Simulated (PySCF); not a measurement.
**C2H6NSi (SMILES [N]=CC[SiH3]) at CASSCF(9,9)/cc-pVDZ**

Aim: the vertical doublet–quartet gap of C2H6NSi at CASSCF(9,9)/cc-pVDZ, from 2 runs. 

Program for the calculation: PySCF 2.14.0.

2 further runs of the same task are left out: 2 set aside as unsound or not needed.

## 1. The system as given

The species is C2H6NSi (10 atoms), meant as a doublet with charge 0. As SMILES, `[N]=CC[SiH3]`. The shape is that of a GFN2-xTB optimisation.

Bond lengths: N1–C2 1.220 Å, C2–C3 1.502 Å, C3–Si4 1.914 Å, C2–H5 1.101 Å, C3–H6 1.090 Å, C3–H7 1.089 Å, Si4–H8 1.459 Å, Si4–H9 1.465 Å, Si4–H10 1.463 Å. Some angles: N1–C2–C3 127.6°, C2–C3–Si4 109.7°, N1–C2–H5 120.5°, C3–C2–H5 112.0°, C2–C3–H6 109.0°, C2–C3–H7 108.9°, Si4–C3–H6 110.2°, Si4–C3–H7 110.4°, C3–Si4–H8 109.3°, C3–Si4–H9 108.1°.

## 2. A single-point energy at CASSCF(9,9)/cc-pVDZ

mol.xyz reads:

```xyz
10

N     -1.116690     0.480680    -2.135060
C     -0.663970     0.844300    -1.061680
C      0.575350     0.345840    -0.374370
Si     0.094560    -0.872990     1.020630
H     -1.184580     1.611640    -0.467420
H      1.118220     1.195840     0.038760
H      1.210640    -0.149100    -1.107830
H     -0.590990    -2.022380     0.440270
H     -0.779860    -0.168030     1.961250
H      1.337340    -1.265800     1.685450
```

calc.py reads:

```python
import numpy
from pyscf import gto, scf, mp, mcscf

mol = gto.M(
    atom='mol.xyz',
    spin=1,
    charge=0,
    verbose=3,
    max_memory=1860,
    basis='cc-pvdz',
)

mf = scf.ROHF(mol)
mf.conv_tol = 1e-10
mf.kernel()
if not mf.converged:
    mf = mf.newton().run(mf.mo_coeff, mf.mo_occ)

pt = mp.MP2(scf.addons.convert_to_uhf(mf)).run()
noons, natorbs = mcscf.addons.make_natural_orbitals(pt)
print('natural occupations', numpy.round(noons[:40], 4))
cas = mcscf.CASSCF(mf, 9, 9)
cas.fix_spin_(ss=0.75)
cas.natorb = True
cas.kernel(natorbs)
e_tot = cas.e_tot
print('Final energy', e_tot)
```

Run with:

```
$ OMP_NUM_THREADS=1 python calc.py
```

The log of the run:

```text
converged SCF energy = -422.564345798359
E(UMP2) = -423.080761339088  E_corr = -0.516415540729318
E(SCS-UMP2) = -423.082376977219  E_corr = -0.518031178860231
natural occupations [2.     1.9999 1.9998 1.9998 1.9998 1.9996 1.9996 1.9996 1.9851 1.9817
 1.9778 1.9733 1.973  1.9719 1.9665 1.9649 1.9599 1.9555 1.9388 0.9938
 0.0507 0.0238 0.0214 0.0208 0.0174 0.0167 0.0145 0.0137 0.0135 0.0123
 0.0104 0.0095 0.009  0.009  0.0083 0.0082 0.0076 0.007  0.0063 0.0062]
CASSCF energy = -422.666745584939
CASCI E = -422.666745584939  E(CI) = -19.9503097619000  S^2 = 0.7500000
Final energy -422.6667455849386
```

It took 94 s on 1 thread of Arm Neoverse V1, shared host; peak memory 0.32 GiB.

## 3. The quartet at the same level

calc.py reads:

```python
import numpy
from pyscf import gto, scf, mp, mcscf

system = gto.M(
    atom='''
N     -2.110238     0.908354    -4.034679
C     -1.254721     1.595496    -2.006284
C      1.087254     0.653543    -0.707457
Si     0.178693    -1.649712     1.928711
H     -2.238532     3.045558    -0.883296
H      2.113130     2.259810     0.073246
H      2.287778    -0.281758    -2.093495
H     -1.116809    -3.821744     0.831990
H     -1.473722    -0.317531     3.706225
H      2.527206    -2.392015     3.185039
''',
    basis='cc-pvdz',
    charge=0,
    unit='bohr',
    max_memory=1860,
    verbose=3,
    spin=3,
)

hf = scf.ROHF(system)
hf.conv_tol = 1e-10
hf.kernel()
if not hf.converged:
    hf = hf.newton().run(hf.mo_coeff, hf.mo_occ)

pt = mp.MP2(scf.addons.convert_to_uhf(hf)).run()
noons, natorbs = mcscf.addons.make_natural_orbitals(pt)
print('natural occupations', numpy.round(noons[:40], 4))
cas = mcscf.CASSCF(hf, 9, 9)
cas.fix_spin_(ss=3.75)
cas.natorb = True
cas.kernel(natorbs)
e_final = cas.e_tot
print('Final energy', e_final)
```

Run with:

```
$ OMP_NUM_THREADS=1 python calc.py
```

The log of the run:

```text
converged SCF energy = -422.400236783261
E(UMP2) = -422.867139048209  E_corr = -0.466902264947698
E(SCS-UMP2) = -422.868596333584  E_corr = -0.468359550322822
natural occupations [2.     1.9999 1.9998 1.9998 1.9998 1.9996 1.9996 1.9996 1.9847 1.982
 1.9784 1.9754 1.9732 1.973  1.9703 1.9661 1.9607 1.957  0.9966 0.9956
 0.9899 0.0224 0.0211 0.0179 0.0158 0.0151 0.0144 0.0137 0.0133 0.0123
 0.0092 0.009  0.0088 0.0085 0.0081 0.0078 0.0067 0.0063 0.0061 0.0058]
CASSCF energy = -422.458262365801
CASCI E = -422.458262365801  E(CI) = -17.7992800229255  S^2 = 3.7500000
Final energy -422.458262365801
```

Wall time 35 s (1 thread of Arm Neoverse V1, shared host); peak memory 0.32 GiB.

## 4. Outcome

Level: CASSCF(9,9)/cc-pVDZ.

| quantity | value |
| --- | --- |
| doublet: total energy | -422.66675 Eh |
| doublet: dipole moment (Hartree–Fock density) | 2.74 D |
| quartet: total energy | -422.45826 Eh |
| quartet: dipole moment (Hartree–Fock density) | 1.72 D |
| vertical energy of the quartet above the doublet | 5.673 eV |

What this shows: At this shape the quartet lies 5.67 eV (131 kcal/mol) above the doublet. Mulliken charges (doublet) of the mean-field density run from -0.25 on C3 to +0.55 on Si4; they depend strongly on the basis.
